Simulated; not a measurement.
Debugging a polarisability from point charges of CH4N2Sn, SMILES N=[C]1[NH][SnH2]1 (unnamed code through its Python package).

`field.py`:
```python
"""Dipole of CH4N2Sn in the field of point charges."""

import dft as az
import numpy as np

SETTINGS = {
    "basis_set": "def2-SVP",
    "level": "mp2",
    "net_charge": 0.5,
}


def main() -> None:
    geometry_ang = [
        ("N", [0.0532, 1.8304, -0.8804]),
        ("C", [0.1652, 0.7652, -0.2513]),
        ("N", [0.9932, -0.0455, 0.718]),
        ("Sn", [-0.48, -1.0403, 0.1127]),
        ("H", [-0.8171, 1.99, -1.5385]),
        ("H", [1.8786, -0.0522, 1.3312]),
        ("H", [-0.0285, -2.3299, -0.9636]),
        ("H", [-1.6724, -1.175, 1.4161]),
    ]
    system = az.Crystal.molecule()
    for symbol, xyz in geometry_ang:
        system = system.atom(symbol, xyz)

    calculation = system.calculation()
    calculation = calculation.basis(gaussian=SETTINGS["basis_set"])
    calculation = calculation.correlation(SETTINGS["level"])
    calculation = calculation.charge(SETTINGS["net_charge"])
    calculation = calculation.forces()
    # charges +q and -q at -R and +R make a nearly even field 2 k q / R^2 at the centre
    centre = np.mean([site.position_ang for site in system.cartesian_sites], axis=0)
    field = 2 * 14.399645 * 3.0 / 25.0 ** 2


    def dipole(axis, sign):
        arm = 25.0 * np.eye(3)[axis]
        pair = [{"charge": sign * 3.0, "position_ang": (centre - arm).tolist()}, {"charge": -sign * 3.0, "position_ang": (centre + arm).tolist()}]
        deck = calculation.input().set(az.key.basis.gaussian.point_charges, pair)
        return np.array(az.Session.from_dict(deck).plan().execute().report["charge_distribution"]["dipole_moment_e_ang"])


    print(f"field {field:.4f} V/A")
    alpha = np.array([(dipole(axis, 1) - dipole(axis, -1)) / (2 * field) * 14.399645 for axis in range(3)])
    print("polarisability tensor (A^3)")
    print(np.array2string(alpha, precision=3, suppress_small=True))
    print(f"mean {np.trace(alpha) / 3:.3f} A^3 = {np.trace(alpha) / 3 / 0.14818471:.2f} bohr^3")


if __name__ == "__main__":
    main()
```

```console
$ python field.py
field 0.1382 V/A
Traceback (most recent call last):
  File "field.py", line 53, in <module>
    main()
    ~~~~^^
  File "field.py", line 46, in main
    alpha = np.array([(dipole(axis, 1) - dipole(axis, -1)) / (2 * field) * 14.399645 for axis in range(3)])
                       ~~~~~~^^^^^^^^^
  File "field.py", line 42, in dipole
    return np.array(az.Session.from_dict(deck).plan().execute().report["charge_distribution"]["dipole_moment_e_ang"])
                    ~~~~~~~~~~~~~~~~~~~~^^^^^^
  ...
dft.RefusalError: invalid value for `total_charge`: a molecule in open space takes a whole number
$ echo $?
1
```
(Library frames cut from the traceback.)

Why does it end like this?

The fault: a molecule's charge must be whole. The correction:

```diff
--- before
+++ after
@@ -8,3 +8,2 @@
     "level": "mp2",
-    "net_charge": 0.5,
 }
@@ -30,3 +29,2 @@
     calculation = calculation.correlation(SETTINGS["level"])
-    calculation = calculation.charge(SETTINGS["net_charge"])
     calculation = calculation.forces()
```

With that change:

Output of `python field.py`:
```text
field 0.1382 V/A
polarisability tensor (A^3)
[[ 7.806  0.732  0.401]
 [ 0.718 10.411 -1.138]
 [ 0.397 -1.149  7.665]]
mean 8.627 A^3 = 58.22 bohr^3
```

The geometry is a force-field or estimated start, not a minimum of this method, and the basis set is short of its limit. The field of two point charges is only nearly even. def2 sets replace the cores of elements past krypton by effective core potentials. Without diffuse functions polarisabilities are unreliable, as a rule too low, and they change with the bond lengths of this unrelaxed start. The whole script took 20 s on 1 thread of Arm Neoverse V2, on a shared host, peak memory 0.26 GiB.

(Lines on the test bed's own set-up are left out of the output.)
